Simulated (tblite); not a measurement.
# TcO3F (SMILES [O]=[Tc](=[O])(=[O])[F]): GFN2-xTB

Aim: the energy change on altering one bond length of TcO3F at GFN2-xTB, from 2 runs. Input form: a Python script.

The results are computed with tblite 0.8.0.

5 further runs of the same task are left out: 5 set aside as unsound or not needed.

**1. The structure to begin with**

TcO3F has 5 atoms, charge 0, and is taken as a singlet. SMILES: `[O]=[Tc](=[O])(=[O])[F]`. Geometry: optimised at GFN2-xTB.

Bond lengths: Tc1–O2 1.640 Å, Tc1–O3 1.640 Å, Tc1–O4 1.640 Å, Tc1–F5 1.742 Å. Angles: O2–Tc1–O3 108.1°, O2–Tc1–O4 108.1°, O2–Tc1–F5 110.8°, O3–Tc1–O4 108.1°, O3–Tc1–F5 110.8°, O4–Tc1–F5 110.8°.

**2. Vibrational wavenumbers at GFN2-xTB**

Input file geom.xyz:

```xyz
5
start geometry
Tc    -0.000528    -0.000907    -0.000369
O      0.029354     0.015650     1.638831
O      1.547703     0.041247    -0.538236
O     -0.754002     1.363364    -0.509424
F     -0.822528    -1.419354    -0.590802
```

Input file calc.py:

```python
"""GFN2-xTB harmonic vibrations"""
import json
import numpy as np
from tblite.interface import Calculator
from tblite.interface import symbols_to_numbers
from ase.data import atomic_masses

symbols = list(map(str, np.loadtxt("geom.xyz", skiprows=2, usecols=0, dtype=str, ndmin=1)))
numbers = np.array(symbols_to_numbers(symbols))
positions = np.loadtxt("geom.xyz", skiprows=2, usecols=(1, 2, 3), ndmin=2) / 0.5291772

calc = Calculator("GFN2-xTB", numbers, positions, charge=0, uhf=0)
calc.set("verbosity", 0)
calc.set("accuracy", 0.01)
wfn = calc.singlepoint()
h = 0.005  # bohr
n = positions.size
H, D = np.zeros((n, n)), np.zeros((n, 3))
for a in range(n):
    g, d = [], []
    for sign in (1, -1):
        x = positions.ravel().copy()
        x[a] += sign * h
        calc.update(x.reshape(-1, 3))
        y = calc.singlepoint()
        g.append(y.get('gradient').ravel())
        d.append(y.get('dipole'))
    H[a], D[a] = (g[0] - g[1]) / (2 * h), (d[0] - d[1]) / (2 * h)
mass = np.repeat(atomic_masses[numbers], 3)
H = (H + H.T) / 2 / np.sqrt(np.outer(mass, mass))
# project out translations and rotations
com = positions - atomic_masses[numbers] @ positions / atomic_masses[numbers].sum()
T = [np.tile(v, len(numbers)) for v in np.eye(3)] + [np.cross(com, v).ravel() for v in np.eye(3)]
U, sv, _ = np.linalg.svd((np.array(T) * np.sqrt(mass)).T)
Q = U[:, (sv > 1e-3 * sv.max()).sum():]
w, V = np.linalg.eigh(Q.T @ H @ Q)
freq = np.sign(w) * np.sqrt(np.abs(w)) * 5140.487
inten = (((Q @ V).T / np.sqrt(mass)) @ D) ** 2
inten = inten.sum(axis=1) * 974.88
print(f"E = {wfn.get('energy'):.8f} Eh, max gradient {np.abs(wfn.get('gradient')).max():.2e} Eh/bohr")
print("mode   frequency/cm^-1   IR/(km/mol)")
for i, (v, s) in enumerate(zip(freq, inten), 1):
    print(f"{i:4d} {v:14.2f} {s:14.3f}")
zpe = freq[freq > 0].sum() / 2 / 219474.63
print(f"imaginary modes: {(freq < -10).sum()}, zero-point energy {zpe:.6f} Eh = {zpe * 627.5095:.4f} kcal/mol")
out = {k: np.asarray(wfn.get(k)).tolist() for k in ("energy", "gradient", "charges", "dipole", "orbital-energies", "orbital-occupations")}
out.update(symbols=symbols, positions=(positions * 0.529177210903).tolist(), frequencies=freq.tolist(), intensities=inten.tolist(), zpe=zpe)
json.dump(out, open("results.json", "w"))
```

Launch:

```bash
$ python calc.py
```

The log of the run:

```text
E = -19.66567579 Eh, max gradient 2.64e-05 Eh/bohr
mode   frequency/cm^-1   IR/(km/mol)
   1         219.24         15.556
   2         219.29         15.559
   3         278.30         71.793
   4         309.89         24.072
   5         309.99         24.055
   6         601.12         88.979
   7         905.45         31.225
   8         969.65         69.308
   9         969.71         69.311
imaginary modes: 0, zero-point energy 0.010896 Eh = 6.8371 kcal/mol
```

It took 0.26 s on 1 thread of Intel Xeon at 2.70GHz, shared host.

**3. The distorted shape: energy and forces at GFN2-xTB**

Input file xtb_job.py:

```python
import json
import numpy as np
from tblite.interface import Calculator

symbols = ["Tc", "O", "O", "O", "F"]
numbers = np.array([43, 8, 8, 8, 9])
positions = np.array([
    [0.376187, -0.682693, 0.254905],
    [0.406307, -0.666093, 1.894125],
    [1.924117, -0.641423, -0.283655],
    [-0.754310, 1.363080, -0.509590],
    [-0.444953, -2.100603, -0.336445],
]) / 0.52917721  # angstrom to bohr

xtb = Calculator("GFN2-xTB", numbers, positions, charge=0, uhf=0)
xtb.set("verbosity", 0)
xtb.set("accuracy", 0.1)
xtb.add("spin-polarization", 1.0)
wfn = xtb.singlepoint()

print(f"E(total): {wfn.get('energy'):.8f} Eh")
eps = np.atleast_2d(wfn.get("orbital-energies")) * 27.211386
occ = np.atleast_2d(wfn.get("orbital-occupations"))
filled = occ.sum(axis=0) if eps.shape[0] == 1 else occ[0]
homo = np.nonzero(filled > 0.5)[0].max()
print(f"HOMO {eps[0, homo]:.4f} eV")
if homo + 1 < eps.shape[1]:
    print(f"LUMO {eps[0, homo + 1]:.4f} eV, gap {eps[0, homo + 1] - eps[0, homo]:.4f} eV")
mu = wfn.get("dipole") * 2.541746
print(f"dipole: {np.linalg.norm(mu):.4f} D, components " + " ".join(f"{c:.4f}" for c in mu))
q = wfn.get("charges")
g = wfn.get("gradient")
print("atom     charge      dE/dx        dE/dy        dE/dz   (Eh/bohr)")
for i, s in enumerate(symbols):
    print(f"{s:<2}{i + 1:<3} {q[i]:9.4f} {g[i, 0]:12.7f} {g[i, 1]:12.7f} {g[i, 2]:12.7f}")
print(f"gradient norm {np.linalg.norm(g):.6f} Eh/bohr")
out = {k: np.asarray(wfn.get(k)).tolist() for k in ("energy", "gradient", "charges", "dipole", "orbital-energies", "orbital-occupations")}
out.update(symbols=symbols, positions=(positions * 0.529177210903).tolist())
json.dump(out, open("results.json", "w"))
```

Launch:

```bash
$ python xtb_job.py
```

The log of the run:

```text
E(total): -19.51827455 Eh
HOMO -13.1051 eV
LUMO -12.2717 eV, gap 0.8334 eV
dipole: 3.1323 D, components -0.5243 -3.0625 -0.3969
atom     charge      dE/dx        dE/dy        dE/dz   (Eh/bohr)
Tc1      0.8830    0.0174365   -0.0584070    0.0113744
O 2     -0.1934    0.0089510   -0.0106580   -0.0009080
O 3     -0.1931    0.0021680   -0.0108082    0.0085653
O 4     -0.3273   -0.0425678    0.0778248   -0.0287790
F 5     -0.1691    0.0140122    0.0020484    0.0097474
gradient norm 0.115007 Eh/bohr
```

It took 0.16 s on 1 thread of Intel Xeon at 2.70GHz, shared host.

**4. Results**

Level: GFN2-xTB.

| quantity | value |
| --- | --- |
| first shape: total energy | -19.66568 Eh |
| first shape: dipole moment | 2.58 D |
| first shape: HOMO energy | -14.46 eV |
| first shape: LUMO energy | -10.55 eV |
| first shape: HOMO–LUMO gap | 3.90 eV |
| first shape: largest force on an atom | 0.002 eV/Å |
| first shape: lowest harmonic wavenumber | 219 cm⁻¹ |
| first shape: highest harmonic wavenumber | 970 cm⁻¹ |
| first shape: zero-point energy | 28.6 kJ/mol |
| distorted shape: total energy | -19.51827 Eh |
| distorted shape: dipole moment | 3.13 D |
| distorted shape: HOMO energy | -13.11 eV |
| distorted shape: LUMO energy | -12.27 eV |
| distorted shape: HOMO–LUMO gap | 0.83 eV |
| distorted shape: largest force on an atom | 4.795 eV/Å |
| energy change with the Tc1–O4 bond stretched from 1.640 to 2.459 Å | 4.011 eV |

What this shows: With the Tc1–O4 bond stretched from 1.640 to 2.459 Å the energy rises by 4.01 eV (92 kcal/mol). All 9 modes (first shape) are real, so the shape is a minimum at this level.
